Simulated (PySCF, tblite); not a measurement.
# C₇H₁₂AlBr: geometry, infrared bands and NMR shifts

Wanted: the infrared bands and NMR shifts of C₇H₁₂AlBr (`C=[C](C)[Al]([Br])[C](=C)CC`), by calculation.

Computed with tblite 0.8.0 and PySCF 2.14.0, with density-fitted response routines of our own, on a single molecule in the gas phase. Atoms are numbered from 0 throughout.

## Step 1: The starting structure

21 atoms, charge 0, multiplicity 1; geometry from: force field or distance geometry start.

Bonds of the start (Å): C0–C1 1.35, C1–C2 1.51, C1–Al3 1.99, Al3–Br4 2.36, Al3–C5 2.00, C5–C6 1.34, C5–C7 1.50, C7–C8 1.53, C0–H9 1.08, C0–H10 1.09, C2–H11 1.12, C2–H12 1.10, C2–H13 1.11, C6–H14 1.09, C6–H15 1.09, C7–H16 1.11, C7–H17 1.10, C8–H18 1.12, C8–H19 1.11, C8–H20 1.10.

## Step 2: Relaxing the molecule with GFN2-xTB

What the job is given:

```
{"job": {"kind": "relax", "xc": "GFN2-xTB", "basis": "xTB"}, "charge": 0, "multiplicity": 1}
C      3.300600     0.409100    -0.783600
C      2.087200     0.070900    -0.308600
C      1.923000    -1.209500     0.481900
Al     0.550900     1.308000    -0.572700
Br     0.909800     3.295700    -1.790900
C     -1.279900     0.952400     0.156700
C     -2.249600     1.834700    -0.110200
C     -1.567400    -0.299000     0.938900
C     -2.032000    -1.422800     0.004500
H      4.154500    -0.227100    -0.634500
H      3.425700     1.337400    -1.332000
H      1.034700    -1.767100     0.091500
H      2.797300    -1.866200     0.403700
H      1.758800    -0.966000     1.547300
H     -2.057600     2.739200    -0.680500
H     -3.265600     1.663700     0.259800
H     -2.363000    -0.106700     1.695900
H     -0.673100    -0.636300     1.489500
H     -2.986800    -1.129000    -0.491100
H     -2.205600    -2.344200     0.596500
H     -1.270800    -1.620100    -0.765800
```

The run is started by

```bash
> OMP_NUM_THREADS=1 python probes_run.py task.json out
```

One launch serves the whole session: the jobs run in the order shown.

Standard output:

```text
step      E/eV     max force
  0    -713.90946    1.099
  1    -713.98180    0.837
  2    -714.01742    0.409
  3    -714.02831    0.259
  4    -714.03386    0.276
  5    -714.03742    0.207
  6    -714.04012    0.130
  7    -714.04227    0.127
  8    -714.04397    0.111
  9    -714.04493    0.059
 10    -714.04553    0.063
 11    -714.04616    0.069
 12    -714.04709    0.075
 13    -714.04818    0.084
 14    -714.04920    0.083
 15    -714.05008    0.060
 16    -714.05095    0.079
 17    -714.05188    0.090
 18    -714.05272    0.072
 19    -714.05333    0.062
 20    -714.05382    0.061
 21    -714.05438    0.071
 22    -714.05513    0.078
 23    -714.05602    0.078
 24    -714.05687    0.073
 25    -714.05764    0.059
 26    -714.05844    0.062
 27    -714.05944    0.084
 28    -714.06051    0.082
 29    -714.06131    0.055
 30    -714.06179    0.043
 31    -714.06215    0.045
 32    -714.06247    0.044
 33    -714.06277    0.034
 34    -714.06300    0.034
 35    -714.06316    0.028
 36    -714.06329    0.026
 37    -714.06345    0.029
 38    -714.06364    0.031
 39    -714.06382    0.031
 40    -714.06398    0.033
 41    -714.06412    0.030
 42    -714.06425    0.033
 43    -714.06438    0.028
 44    -714.06449    0.024
 45    -714.06459    0.026
 46    -714.06470    0.028
 47    -714.06482    0.035
 48    -714.06495    0.031
 49    -714.06509    0.027
 50    -714.06522    0.029
 51    -714.06537    0.038
 52    -714.06556    0.051
 53    -714.06583    0.053
 54    -714.06621    0.049
 55    -714.06664    0.056
 56    -714.06709    0.052
 57    -714.06753    0.057
 58    -714.06794    0.044
 59    -714.06831    0.041
 60    -714.06865    0.044
 61    -714.06894    0.039
 62    -714.06916    0.036
 63    -714.06931    0.025
 64    -714.06945    0.028
 65    -714.06964    0.036
 66    -714.06986    0.042
 67    -714.07010    0.046
 68    -714.07039    0.046
 69    -714.07089    0.051
 70    -714.07125    0.066
 71    -714.07191    0.070
 72    -714.07237    0.047
 73    -714.07263    0.028
 74    -714.07274    0.025
 75    -714.07282    0.026
 76    -714.07291    0.025
 77    -714.07301    0.033
 78    -714.07312    0.025
 79    -714.07323    0.030
 80    -714.07339    0.037
 81    -714.07364    0.043
 82    -714.07400    0.043
 83    -714.07436    0.046
 84    -714.07469    0.054
 85    -714.07508    0.055
 86    -714.07564    0.054
 87    -714.07631    0.057
 88    -714.07685    0.043
 89    -714.07721    0.038
 90    -714.07746    0.037
 91    -714.07762    0.049
 92    -714.07788    0.038
 93    -714.07820    0.028
 94    -714.07837    0.028
 95    -714.07861    0.033
 96    -714.07883    0.032
 97    -714.07904    0.027
 98    -714.07918    0.026
 99    -714.07930    0.025
100    -714.07941    0.023
101    -714.07951    0.025
102    -714.07960    0.022
103    -714.07968    0.023
104    -714.07978    0.024
105    -714.07989    0.026
106    -714.07997    0.025
107    -714.08004    0.020
108    -714.08012    0.017
109    -714.08022    0.018
110    -714.08029    0.016
111    -714.08035    0.018
112    -714.08041    0.021
113    -714.08051    0.023
114    -714.08064    0.025
115    -714.08078    0.021
116    -714.08088    0.029
117    -714.08096    0.023
118    -714.08104    0.021
119    -714.08116    0.023
120    -714.08128    0.023
121    -714.08137    0.018
122    -714.08144    0.021
123    -714.08151    0.020
124    -714.08160    0.022
125    -714.08170    0.019
126    -714.08177    0.018
127    -714.08183    0.018
128    -714.08188    0.016
129    -714.08194    0.021
130    -714.08200    0.016
131    -714.08204    0.017
132    -714.08207    0.015
133    -714.08210    0.016
134    -714.08215    0.022
135    -714.08222    0.023
136    -714.08228    0.019
137    -714.08234    0.016
138    -714.08240    0.018
139    -714.08246    0.017
140    -714.08252    0.019
141    -714.08257    0.019
142    -714.08262    0.021
143    -714.08267    0.019
144    -714.08272    0.017
145    -714.08278    0.017
146    -714.08285    0.022
147    -714.08292    0.020
148    -714.08300    0.015
149    -714.08306    0.019
150    -714.08313    0.018
151    -714.08319    0.013
152    -714.08323    0.013
153    -714.08326    0.009
```

Step by step: (not every step is listed)

| step | energy from step 0 (eV) | largest force (eV/Å) |
| --- | --- | --- |
| 0 | 0.0000 | 1.0993 |
| 1 | -0.0723 | 0.8374 |
| 2 | -0.1080 | 0.4092 |
| 3 | -0.1189 | 0.2591 |
| 4 | -0.1244 | 0.2755 |
| 5 | -0.1280 | 0.2065 |
| 6 | -0.1307 | 0.1302 |
| 7 | -0.1328 | 0.1269 |
| 8 | -0.1345 | 0.1108 |
| 22 | -0.1457 | 0.0777 |
| 36 | -0.1538 | 0.0263 |
| 50 | -0.1558 | 0.0286 |
| 64 | -0.1600 | 0.0277 |
| 78 | -0.1637 | 0.0253 |
| 92 | -0.1684 | 0.0381 |
| 106 | -0.1705 | 0.0245 |
| 120 | -0.1718 | 0.0228 |
| 134 | -0.1727 | 0.0222 |
| 148 | -0.1735 | 0.0146 |
| 149 | -0.1736 | 0.0194 |
| 150 | -0.1737 | 0.0177 |
| 151 | -0.1737 | 0.0135 |
| 152 | -0.1738 | 0.0128 |
| 153 | -0.1738 | 0.0094 |

Close pairs (by a distance rule), those that changed most:

| bond | before (Å) | after (Å) | change (Å) |
| --- | --- | --- | --- |
| Al3–Br4 | 2.359 | 2.268 | -0.091 |
| C2–H11 | 1.119 | 1.090 | -0.029 |
| C8–H18 | 1.115 | 1.088 | -0.027 |
| C7–H16 | 1.115 | 1.093 | -0.022 |
| C8–H19 | 1.109 | 1.088 | -0.021 |
| C2–H13 | 1.105 | 1.091 | -0.015 |
| Al3–C5 | 2.003 | 1.990 | -0.013 |
| C6–H15 | 1.095 | 1.083 | -0.012 |

The final coordinates are the input of the step that follows.

## Step 3: Infrared spectrum with GFN2-xTB

What the job is given:

```
{"job": {"kind": "ir", "xc": "GFN2-xTB", "basis": "xTB"}, "charge": 0, "multiplicity": 1}
C      3.097372     0.210369    -1.022547
C      2.007721    -0.019495    -0.285768
C      1.992724    -1.121739     0.741602
Al     0.441185     1.176807    -0.583292
Br     0.717571     2.943308    -1.978065
C     -1.347341     0.992466     0.269248
C     -2.194603     2.022756     0.238307
C     -1.744619    -0.334583     0.865583
C     -1.798079    -1.388923    -0.235709
H      4.007450    -0.368901    -0.926399
H      3.126883     0.998465    -1.765124
H      1.301068    -1.909149     0.441523
H      2.982368    -1.560190     0.869260
H      1.651930    -0.736770     1.703310
H     -1.922369     2.968300    -0.214728
H     -3.192237     1.979047     0.657821
H     -2.715772    -0.262225     1.362676
H     -1.002008    -0.634073     1.610859
H     -2.597770    -1.163578    -0.938127
H     -1.965957    -2.381416     0.176136
H     -0.854436    -1.393532    -0.790103
```

Standard output:

```text
mode    cm-1     km/mol
  1      31.5      0.41
  2      38.4      0.27
  3      72.2      0.46
  4      83.8      0.69
  5      93.5      3.70
  6      95.6      2.65
  7     114.7      0.28
  8     145.9      6.53
  9     178.1      7.64
 10     212.6      5.26
 11     244.8      3.09
 12     263.4      2.96
 13     313.2     27.29
 14     369.5     30.10
 15     443.9     32.57
 16     456.7     31.18
 17     573.8     70.20
 18     617.6    100.24
 19     669.2      0.81
 20     701.2      1.99
 21     825.5      6.73
 22     899.2     10.94
 23     909.0     16.23
 24     912.3     21.07
 25     944.6     15.37
 26     994.5     13.67
 27    1010.1      1.55
 28    1028.9      1.40
 29    1064.7      6.36
 30    1079.9      2.36
 31    1182.1      8.32
 32    1184.8      1.09
 33    1234.3      1.38
 34    1302.9      2.79
 35    1392.4      1.15
 36    1403.7      1.51
 37    1407.6      4.69
 38    1410.7      5.76
 39    1471.5      3.97
 40    1473.4      5.80
 41    1487.8      3.82
 42    1490.1      1.75
 43    1498.6      1.14
 44    1629.8      1.06
 45    1632.7      0.90
 46    2938.9      8.05
 47    2946.8     80.37
 48    2958.9     82.64
 49    2986.3     25.79
 50    2998.3     35.29
 51    3003.5     19.03
 52    3024.1     42.23
 53    3024.9     40.73
 54    3028.7     43.81
 55    3032.9     22.75
 56    3039.8     93.81
 57    3040.4     73.42
```

The strongest bands and the atoms that carry them (share of the mass-weighted mode):

```csv
cm⁻¹,km/mol,atoms
574,70.2,Al3 45 %
618,100.2,"Al3 41 %, C1 10 %"
2947,80.4,"H17 48 %, H20 43 %"
2959,82.6,"H16 73 %, H17 16 %"
3024,42.2,"H14 49 %, H15 46 %"
3029,43.8,"H19 61 %, H18 29 %"
3040,93.8,"H15 41 %, H14 39 %"
3040,73.4,"H9 44 %, H10 36 %"
```

## Step 4: Shielding tensors: PBE0/pcSseg-1

The job, as its differences from that of step 3:

```diff
@@ -1,2 +1,2 @@
-{"job": {"kind": "ir", "xc": "GFN2-xTB", "basis": "xTB"}, "charge": 0, "multiplicity": 1}
+{"job": {"kind": "nmr", "xc": "PBE0", "basis": "pcSseg-1"}, "charge": 0, "multiplicity": 1}
 C      3.097372     0.210369    -1.022547
```

Level: GIAO PBE0/pcSseg-1 NMR shielding, non-relativistic, gas phase.

Standard output:

```text
coarse grid: 79608 points
cycle   1  E = -3089.4386035282  dE = -4.833e-01  |g| = 8.334e-01  |ddm| = 4.144e+00
cycle   2  E = -3089.4292716649  dE =  9.332e-03  |g| = 6.321e-01  |ddm| = 1.012e+00
cycle   3  E = -3089.5141622045  dE = -8.489e-02  |g| = 1.565e-01  |ddm| = 6.841e-01
cycle   4  E = -3089.5203682047  dE = -6.206e-03  |g| = 4.017e-02  |ddm| = 1.693e-01
cycle   5  E = -3089.5206727861  dE = -3.046e-04  |g| = 2.041e-02  |ddm| = 5.190e-02
cycle   6  E = -3089.5207789491  dE = -1.062e-04  |g| = 1.898e-03  |ddm| = 1.825e-02
cycle   7  E = -3089.5207796044  dE = -6.553e-07  |g| = 1.074e-03  |ddm| = 2.489e-03
final grid: 167888 points
cycle   8  E = -3089.5207094594  dE =  1.641e-07  |g| = 1.497e-03  |ddm| = 3.342e-03
cycle   9  E = -3089.5207086131  dE =  8.462e-07  |g| = 2.339e-03  |ddm| = 3.118e-03
cycle  10  E = -3089.5207100106  dE = -1.397e-06  |g| = 2.854e-04  |ddm| = 1.991e-03
cycle  11  E = -3089.5207100314  dE = -2.072e-08  |g| = 1.853e-05  |ddm| = 2.436e-04
cycle  12  E = -3089.5207100314  dE = -6.548e-11  |g| = 1.027e-05  |ddm| = 2.571e-05
converged SCF energy = -3089.5207100314

GIAO shielding tensors (ppm)
atom      isotropic    diamagn.    paramagn.     s11        s22        s33       span
  0 C       40.414     250.645    -210.231    -78.222     54.573    144.890    223.113
  1 C       27.539     259.179    -231.639    -81.172     -5.885    169.675    250.847
  2 C      157.944     247.616     -89.672    141.967    146.616    185.250     43.282
  3 Al     344.043     799.728    -455.685    310.975    333.933    387.221     76.246
  4 Br    2683.485    3127.428    -443.943   2279.728   2872.806   2897.923    618.195
  5 C       17.765     260.470    -242.705    -83.942    -16.121    153.359    237.301
  6 C       44.435     251.349    -206.914    -72.114     58.269    147.149    219.263
  7 C      148.420     247.416     -98.996    135.609    140.617    169.033     33.424
  8 C      165.053     249.899     -84.847    152.781    158.816    183.561     30.780
  9 H       25.093      29.367      -4.274     22.320     24.764     28.196      5.877
 10 H       25.303      30.652      -5.348     21.953     23.808     30.148      8.195
 11 H       29.336      31.317      -1.981     25.004     29.257     33.747      8.743
 12 H       29.624      29.601       0.022     25.893     28.160     34.818      8.925
 13 H       29.391      30.928      -1.538     25.641     28.953     33.578      7.937
 14 H       25.455      30.933      -5.478     22.031     24.140     30.193      8.163
 15 H       25.200      30.270      -5.070     22.171     24.660     28.768      6.597
 16 H       29.475      31.475      -2.000     25.821     28.109     34.495      8.674
 17 H       29.004      32.443      -3.439     26.056     27.733     33.223      7.168
 18 H       30.640      30.448       0.192     27.304     28.516     36.100      8.796
 19 H       30.229      29.793       0.436     26.399     26.657     37.631     11.232
 20 H       30.802      33.389      -2.587     27.138     30.431     34.838      7.700
```

Run time: 2.8 min. Hardware: 1 thread of Intel Xeon at 2.50GHz, shared host; peak memory 1.2 GiB.

The references, computed at this level on geometries of the same kind, shield at (ppm): 1H TMS 31.72, 13C TMS 186.9, 27Al AlH4- 490.0, 79Br HBr 2622. Their shielding less the atom's gives the shift. The references are single molecules in the gas phase. Shifts against hydride references such as AlH4− lie on their own scale. Atoms listed in one row are averaged.

```csv
atoms,environment,σ (ppm),δ (ppm)
C5,fully substituted alkene carbon,17.8,169.2
C1,fully substituted alkene carbon,27.5,159.4
C0,terminal =CH2 carbon,40.4,146.5
C6,terminal =CH2 carbon,44.4,142.5
C7,allylic sp3 CH2,148.4,38.5
C2,allylic methyl carbon,157.9,29.0
C8,methyl carbon,165.1,21.9
H9,hydrogen on a terminal =CH2 carbon,25.09,6.62
H15,hydrogen on a terminal =CH2 carbon,25.20,6.52
H10,hydrogen on a terminal =CH2 carbon,25.30,6.41
H14,hydrogen on a terminal =CH2 carbon,25.45,6.26
"H16, H17",hydrogen on an allylic sp3 CH2,29.24,2.48
"H11, H12, H13",hydrogen on an allylic methyl carbon,29.45,2.27
"H18, H19, H20",hydrogen on a methyl carbon,30.56,1.16
Al3,"aluminium bonded to 2 C, Br",344.0,145.9
Br4,bromine bonded to Al,2683,-61
```

The run also stored atomic charges by several schemes (e):

| atoms | Mulliken | IAO | Hirshfeld | ESP fit |
| --- | --- | --- | --- | --- |
| C0 | -0.09 | -0.28 | -0.10 | -0.55 |
| C1 | -0.64 | -0.30 | -0.14 | 0.08 |
| C2 | -0.18 | -0.41 | -0.12 | -0.43 |
| Al3 | 1.05 | 0.83 | 0.48 | 0.54 |
| Br4 | -0.41 | -0.29 | -0.17 | -0.25 |
| C5 | -0.60 | -0.30 | -0.14 | -0.16 |
| C6 | -0.08 | -0.28 | -0.10 | -0.48 |
| C7 | -0.15 | -0.24 | -0.07 | 0.20 |
| C8 | -0.30 | -0.40 | -0.11 | -0.31 |

Mayer bond orders: C0–C1 1.95, C1–C2 1.03, C1–Al3 0.83, Al3–Br4 0.93, Al3–C5 0.83, C5–C6 1.96, C5–C7 1.00, C7–C8 1.04.

The fields below are evaluated on a grid from the run's orbitals.

Frontier orbitals at PBE0/pcSseg-1, with the share of their density that lies nearest to each atom:

```csv
orbital,energy (eV),lies on
HOMO,-7.61,"C5, C6 about 26 % each; C0, C1 about 11 % each"
LUMO,-1.54,"Al3 40 %; C0, C6 about 10 % each; C1, C5 about 6 % each"
```

ELF in a plane through or near 8 of the atoms.

Ten even steps from ' ' (0.00) to '@' (1.00):
```
                                                        
                                                        
                                                        
                                                        
                                                        
                    ::--                                
          ::@@@@##==%%%%++    ....    ....              
          --@@@@@@++##%%==  ::####++++@@@@**            
            ==@@%%::..++..  ::####::**@@@@@@..          
        ==--..  --@@%%++..    ::##****##**              
      ::%%@@**==**--==%%++..**##++**++    ....          
        --++++**%%**##@@  ..++@@--++%%**@@@@@@**        
          ..::++==::====  ....##==**----@@@@@@**        
            ..::..    ::::::....  **@@%%++**++..        
                    ::++####==....@@@@@@**              
                  ::++######**--  ==@@@@==              
                  ::++**####**==                        
                    ::==++++==::                        
                                                        
                                                        
```
The map spans 13.4 Å across and 12.2 Å up, centred on the molecule. Atoms in the plane (x, y in Å): C2 (-2.0, 1.1), C5 (1.5, -0.7), C6 (2.5, -1.6), C7 (1.8, 0.8), H12 (-3.0, 1.5), H14 (2.3, -2.7), H15 (3.5, -1.3), H16 (2.8, 1.0).

log10 of the density (e/Å³) in the same plane.

Ten even steps from '0' (-4.0) to '9' (1.0):
```
0000000000000000000000000000
0000000000000000000000000000
0000000000000000000000000000
0000000000000000000000000000
0000001122221111221100000000
0000012344443223333220000000
0000234666765445555443100000
0001245788876456777664210000
0001345789975457898875310000
0013455678875556888764320000
0023566778876667887655431000
0013456777777777888877542000
0012345666667766789987542000
0001234554556665678875431000
0000122334566665567753210000
0000001134567665455542100000
0000000024556654332210000000
0000000013445544210000000000
0000000001223322000000000000
0000000000001111000000000000
```
The map spans 13.4 Å across and 12.2 Å up, centred on the molecule. Atoms in the plane (x, y in Å): C2 (-2.0, 1.1), C5 (1.5, -0.7), C6 (2.5, -1.6), C7 (1.8, 0.8), H12 (-3.0, 1.5), H14 (2.3, -2.7), H15 (3.5, -1.3), H16 (2.8, 1.0).

On the surface of density 0.002 e/bohr³ the electrostatic potential runs from -0.61 V near Br4 to 2.17 V near Al3.

## Step 5: What came out

| quantity | value |
| --- | --- |
| strongest single infrared mode (GFN2-xTB) | 618 cm⁻¹, 100 km/mol |
| zero-point energy (GFN2-xTB) | 103.8 kcal/mol |
| 13C shifts against TMS (PBE0/pcSseg-1) | 169.2, 159.4, 146.5, 142.5, 38.5, 29.0, 21.9 ppm |
| 1H shifts against TMS (PBE0/pcSseg-1, means over atoms taken as alike) | 6.62, 6.52, 6.41, 6.26, 2.48, 2.27, 1.16 ppm |
| 27Al shifts against AlH4- (PBE0/pcSseg-1) | 145.9 ppm |
| 79Br shifts against HBr (PBE0/pcSseg-1) | -61 ppm |
| surface potential, least and greatest | -0.61 V and 2.17 V |

What this shows: Over 153 steps the energy fell by 0.174 eV; of the close pairs, Al3–Br4 changed most, 2.359 to 2.268 Å. All 57 modes are real, so the xTB geometry is a minimum. The strongest single mode, at 618 cm⁻¹, is spread over many atoms; the largest shares are those of Al3, C1. GFN2-xTB is a fitted tight-binding method: band positions and strengths are rough. Its intensities can rank the bands wrongly. At PBE0/pcSseg-1: The largest span, 618 ppm, is at Br4, where the paramagnetic term is -444 ppm. At PBE0/pcSseg-1, counted by nearest atom on the grid, the HOMO lies on C5, C6 about 26 % each; C0, C1 about 11 % each, the LUMO on Al3 40 %; C0, C6 about 10 % each. Spin-orbit coupling is left out, which matters for shieldings and couplings at and beside the heavy atoms.
